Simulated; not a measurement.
# C6H6N+: geometry at several levels, part 2 of 2

The task, for C6H6N+: geometry at several levels. Charge +1.

Gaussian bases.

**5. Relaxation, LDA/def2-SVP**

input.yaml reads:

```yaml
crystal:
  periodic: [false, false, false]
  atoms:
    - { symbol: "N", position_ang: [2.83183319, -0.18250371, 0.0338959] }
    - { symbol: C, position_ang: [1.66568906, -0.11260326, 0.02124614] }
    - { symbol: C, position_ang: [0.27283808, -0.01003165, 0.00200875] }
    - { symbol: C, position_ang: [-0.57585387, -1.08382403, 0.23465019] }
    - { symbol: C, position_ang: [-1.96570119, -0.57301619, 0.12613927] }
    - { symbol: C, position_ang: [-1.82206929, 0.88325882, -0.18824246] }
    - { symbol: C, position_ang: [-0.50677293, 1.21906888, -0.26414424] }
    - { symbol: H, position_ang: [3.84953653, -0.24417027, 0.04300874] }
    - { symbol: H, position_ang: [-0.28446279, -2.11913421, 0.45774549] }
    - { symbol: H, position_ang: [-2.5398016, -0.77057771, 1.06513134] }
    - { symbol: H, position_ang: [-2.54078885, -1.13980339, -0.64750772] }
    - { symbol: H, position_ang: [-2.66790168, 1.56814742, -0.33462655] }
    - { symbol: H, position_ang: [-0.07176465, 2.20295931, -0.47797485] }
total_charge: 1
basis:
  gaussian: { orbitals: def2-SVP }
hamiltonian:
  xc: lda
relax:
  f_tol: 0.004
  max_steps: 150
```

Command:

```bash
dft run input.yaml --threads 4 --pin off --max-ram 10240MiB --backend cpu --events-out ev --progress --plain --runs-dir out
```

What it wrote (excerpt; [...] marks lines left out):

```text
Warning: RAYON_NUM_THREADS=4 ignored (pool sized by the plan → 4); use --threads N
[...]
Functional definition: SPW92
[...]
1468 factors; their error is unknown
[...]
mean field -7724.81900521 eV, -283.8818623710 hartree, gradient 4.1e-5 eV, S^2 0.000000; 0 other end points of the search recorded, 0 dependent functions left out
[...]
reference -7724.81904126 eV, -283.8818636960 hartree; 24, 24 occupied and 104, 104 virtual orbitals, 1468 factors
relax step   1: F+E_penalty+E_count = -7724.81900521 eV  Δ(F+E_penalty+E_count) = +0.000e0 eV  max|allowed force component| = 7.177e-1 eV/Å  Δτ_max = 0.0000 Å  (33 SCF iters, accepted)
[...]
relax step   6: F+E_penalty+E_count = -7724.84077893 eV  Δ(F+E_penalty+E_count) = -1.679e-5 eV  max|allowed force component| = 4.323e-3 eV/Å  Δτ_max = 0.0011 Å  (24 SCF iters, accepted)
[...]
Atom 3 at    -0.575428    -1.073191     0.231993 Å, force     0.001989     0.001370     0.000392 eV/Å
Atom 4 at    -1.947802    -0.565983     0.124624 Å, force    -0.002074    -0.001143    -0.000173 eV/Å
Atom 5 at    -1.812830     0.874379    -0.186823 Å, force     0.001308    -0.001507    -0.000188 eV/Å
Atom 6 at    -0.504412     1.211890    -0.262086 Å, force    -0.000854    -0.000317     0.001011 eV/Å
Atom 7 at     3.832994    -0.251881     0.045650 Å, force     0.000474    -0.001712     0.001097 eV/Å
Atom 8 at    -0.283020    -2.111791     0.455970 Å, force     0.000085    -0.000380     0.000085 eV/Å
Atom 9 at    -2.528330    -0.770893     1.062867 Å, force     0.000988     0.000645     0.000410 eV/Å
Atom 10 at    -2.530622    -1.139474    -0.644005 Å, force     0.000705     0.000625    -0.000380 eV/Å
Atom 11 at    -2.661611     1.560818    -0.333726 Å, force    -0.000298     0.000312    -0.000155 eV/Å
Atom 12 at    -0.074447     2.201609    -0.476782 Å, force     0.000000     0.000311    -0.000008 eV/Å
Dipole moment:     0.786962    -0.283997     0.059381 e Å
```

Run time: 7.2 s. Hardware: 4 threads of Arm Neoverse V1, shared host; peak memory 0.17 GiB.

Relaxation path:

| step | E - E(step 1) (eV) | largest force component (eV/Å) |
| --- | --- | --- |
| 1 | 0.0000 | 0.7177 |
| 2 | -0.0190 | 0.2986 |
| 3 | -0.0214 | 0.0612 |
| 4 | -0.0216 | 0.0440 |
| 5 | -0.0218 | 0.0098 |
| 6 | -0.0218 | 0.0043 |
| 7 | -0.0218 | 0.0021 |

Step 1 is the start.

Before: Bond lengths: N1–C2 1.168 Å, C2–C3 1.397 Å, C3–C4 1.388 Å, C4–C5 1.485 Å, C5–C6 1.497 Å, C3–C7 1.480 Å, C6–C7 1.360 Å, N1–H8 1.020 Å, C4–H9 1.098 Å, C5–H10 1.118 Å, C5–H11 1.118 Å, C6–H12 1.098 Å, C7–H13 1.097 Å. Angles (14 of 20 angles, heavy atoms first): N1–C2–C3 179.2°, C2–C3–C4 123.4°, C2–C3–C7 126.1°, C4–C3–C7 110.5°, C3–C4–C5 107.1°, C4–C5–C6 105.1°, C5–C6–C7 110.2°, C3–C7–C6 107.1°, C2–N1–H8 179.9°, C3–C4–H9 126.9°, C5–C4–H9 126.0°, C4–C5–H10 111.0°, C4–C5–H11 111.0°, C6–C5–H10 113.4°.

After: Bond lengths: N1–C2 1.164 Å, C2–C3 1.385 Å, C3–C4 1.382 Å, C4–C5 1.467 Å, C5–C6 1.480 Å, C3–C7 1.465 Å, C6–C7 1.353 Å, N1–H8 1.024 Å, C4–H9 1.102 Å, C5–H10 1.122 Å, C5–H11 1.122 Å, C6–H12 1.101 Å, C7–H13 1.100 Å. Angles (14 of 20 angles, heavy atoms first): N1–C2–C3 179.3°, C2–C3–C4 123.2°, C2–C3–C7 126.3°, C4–C3–C7 110.5°, C3–C4–C5 107.0°, C4–C5–C6 105.5°, C5–C6–C7 110.0°, C3–C7–C6 107.1°, C2–N1–H8 179.9°, C3–C4–H9 126.9°, C5–C4–H9 126.1°, C4–C5–H10 111.1°, C4–C5–H11 111.1°, C6–C5–H10 113.6°.

**6. Relaxation, PBE-D4/def2-SVP**

input.yaml, as its differences from that of step 5:

```diff
@@ -20,3 +20,4 @@
 hamiltonian:
-  xc: lda
+  xc: pbe
+  dispersion: d4
 relax:
```

Command:

```bash
dft run input.yaml --threads 4 --pin off --max-ram 10240MiB --backend cpu --events-out ev --progress --plain --runs-dir out
```

What it wrote (excerpt; [...] marks lines left out):

```text
Warning: RAYON_NUM_THREADS=4 ignored (pool sized by the plan → 4); use --threads N
[...]
[... 1 set-up line as earlier in the session ...]
[...]
1468 factors; their error is unknown
[...]
mean field -7785.41101080 eV, -286.1085775059 hartree, gradient 6.3e-5 eV, S^2 0.000000; 0 other end points of the search recorded, 0 dependent functions left out
[...]
reference -7785.41104936 eV, -286.1085789229 hartree; 24, 24 occupied and 104, 104 virtual orbitals, 1468 factors
relax step   1: F+E_penalty+E_count = -7785.68778414 eV  Δ(F+E_penalty+E_count) = +0.000e0 eV  max|allowed force component| = 1.865e-2 eV/Å  Δτ_max = 0.0000 Å  (33 SCF iters, accepted)
[...]
relax step   5: F+E_penalty+E_count = -7785.68782506 eV  Δ(F+E_penalty+E_count) = -3.008e-6 eV  max|allowed force component| = 6.126e-3 eV/Å  Δτ_max = 0.0020 Å  (36 SCF iters, accepted)
[...]
Atom 3 at    -0.575791    -1.083537     0.233953 Å, force     0.000153     0.000044     0.000318 eV/Å
Atom 4 at    -1.965864    -0.573300     0.126210 Å, force     0.000614    -0.000403    -0.000086 eV/Å
Atom 5 at    -1.821735     0.882831    -0.188702 Å, force     0.000760     0.001012    -0.000253 eV/Å
Atom 6 at    -0.506687     1.219764    -0.263851 Å, force    -0.001420    -0.000097     0.000246 eV/Å
Atom 7 at     3.848992    -0.246562     0.045377 Å, force    -0.000097    -0.000233     0.000149 eV/Å
Atom 8 at    -0.284594    -2.118856     0.457163 Å, force     0.000002    -0.000381     0.000070 eV/Å
Atom 9 at    -2.538438    -0.770546     1.066195 Å, force     0.000176     0.000006    -0.000044 eV/Å
Atom 10 at    -2.541562    -1.140660    -0.646435 Å, force     0.000020     0.000045    -0.000072 eV/Å
Atom 11 at    -2.667747     1.567464    -0.335127 Å, force    -0.000256    -0.000014    -0.000010 eV/Å
Atom 12 at    -0.071722     2.203746    -0.477208 Å, force    -0.000009    -0.000329     0.000003 eV/Å
Dipole moment:     0.816086    -0.274948     0.057980 e Å
```

Run time: 9.7 s. Hardware: 4 threads of Arm Neoverse V1, shared host; peak memory 0.17 GiB.

The steps of the relaxation:

| step | E - E(step 1) (eV) | largest force component (eV/Å) |
| --- | --- | --- |
| 1 | 0.0000 | 0.0186 |
| 2 | 0.0000 | 0.0207 |
| 3 | 0.0000 | 0.0056 |
| 4 | 0.0000 | 0.0054 |
| 5 | 0.0000 | 0.0061 |
| 6 | 0.0000 | 0.0014 |

Step 1 is the start. Step 2 was tried and not accepted.

Before: Bond lengths: N1–C2 1.168 Å, C2–C3 1.397 Å, C3–C4 1.388 Å, C4–C5 1.485 Å, C5–C6 1.497 Å, C3–C7 1.480 Å, C6–C7 1.360 Å, N1–H8 1.020 Å, C4–H9 1.098 Å, C5–H10 1.118 Å, C5–H11 1.118 Å, C6–H12 1.098 Å, C7–H13 1.097 Å. Angles (14 of 20 angles, heavy atoms first): N1–C2–C3 179.2°, C2–C3–C4 123.4°, C2–C3–C7 126.1°, C4–C3–C7 110.5°, C3–C4–C5 107.1°, C4–C5–C6 105.1°, C5–C6–C7 110.2°, C3–C7–C6 107.1°, C2–N1–H8 179.9°, C3–C4–H9 126.9°, C5–C4–H9 126.0°, C4–C5–H10 111.0°, C4–C5–H11 111.0°, C6–C5–H10 113.4°.

After: Bond lengths: N1–C2 1.168 Å, C2–C3 1.397 Å, C3–C4 1.388 Å, C4–C5 1.485 Å, C5–C6 1.497 Å, C3–C7 1.480 Å, C6–C7 1.360 Å, N1–H8 1.020 Å, C4–H9 1.098 Å, C5–H10 1.118 Å, C5–H11 1.118 Å, C6–H12 1.098 Å, C7–H13 1.097 Å. Angles (14 of 20 angles, heavy atoms first): N1–C2–C3 179.2°, C2–C3–C4 123.4°, C2–C3–C7 126.1°, C4–C3–C7 110.5°, C3–C4–C5 107.1°, C4–C5–C6 105.0°, C5–C6–C7 110.2°, C3–C7–C6 107.1°, C2–N1–H8 179.7°, C3–C4–H9 126.9°, C5–C4–H9 125.9°, C4–C5–H10 111.0°, C4–C5–H11 111.0°, C6–C5–H10 113.4°.

**7. The levels compared**

```csv
level,N1–C2 (Å),C2–C3 (Å),C3–C4 (Å),rotational constants (MHz),CPU time
HF/STO-3G,1.1535,1.4415,1.3422,"8096.5, 1799.6, 1485.9",12 s
HF/6-31G*,1.1299,1.4126,1.3443,"8199.1, 1850.5, 1523.7",31 s
LDA/def2-SVP,1.1643,1.3849,1.3819,"8153.9, 1845.9, 1519.1",26 s
PBE-D4/def2-SVP,1.1682,1.3966,1.3884,"8038, 1820.9, 1498.2",36 s
```

Constants are for the commonest isotopes at the equilibrium geometry; times are CPU times of the relaxations.

**8. Outcome**

The summary covers parts 1 to 2.

| quantity | value |
| --- | --- |
| N1–C2 at PBE-D4/def2-SVP | 1.168 Å |
| C2–C3 at PBE-D4/def2-SVP | 1.397 Å |
| C3–C4 at PBE-D4/def2-SVP | 1.388 Å |

What this shows: The N–C distance spreads over 0.038 Å, from HF/6-31G* (shortest) to PBE-D4/def2-SVP.
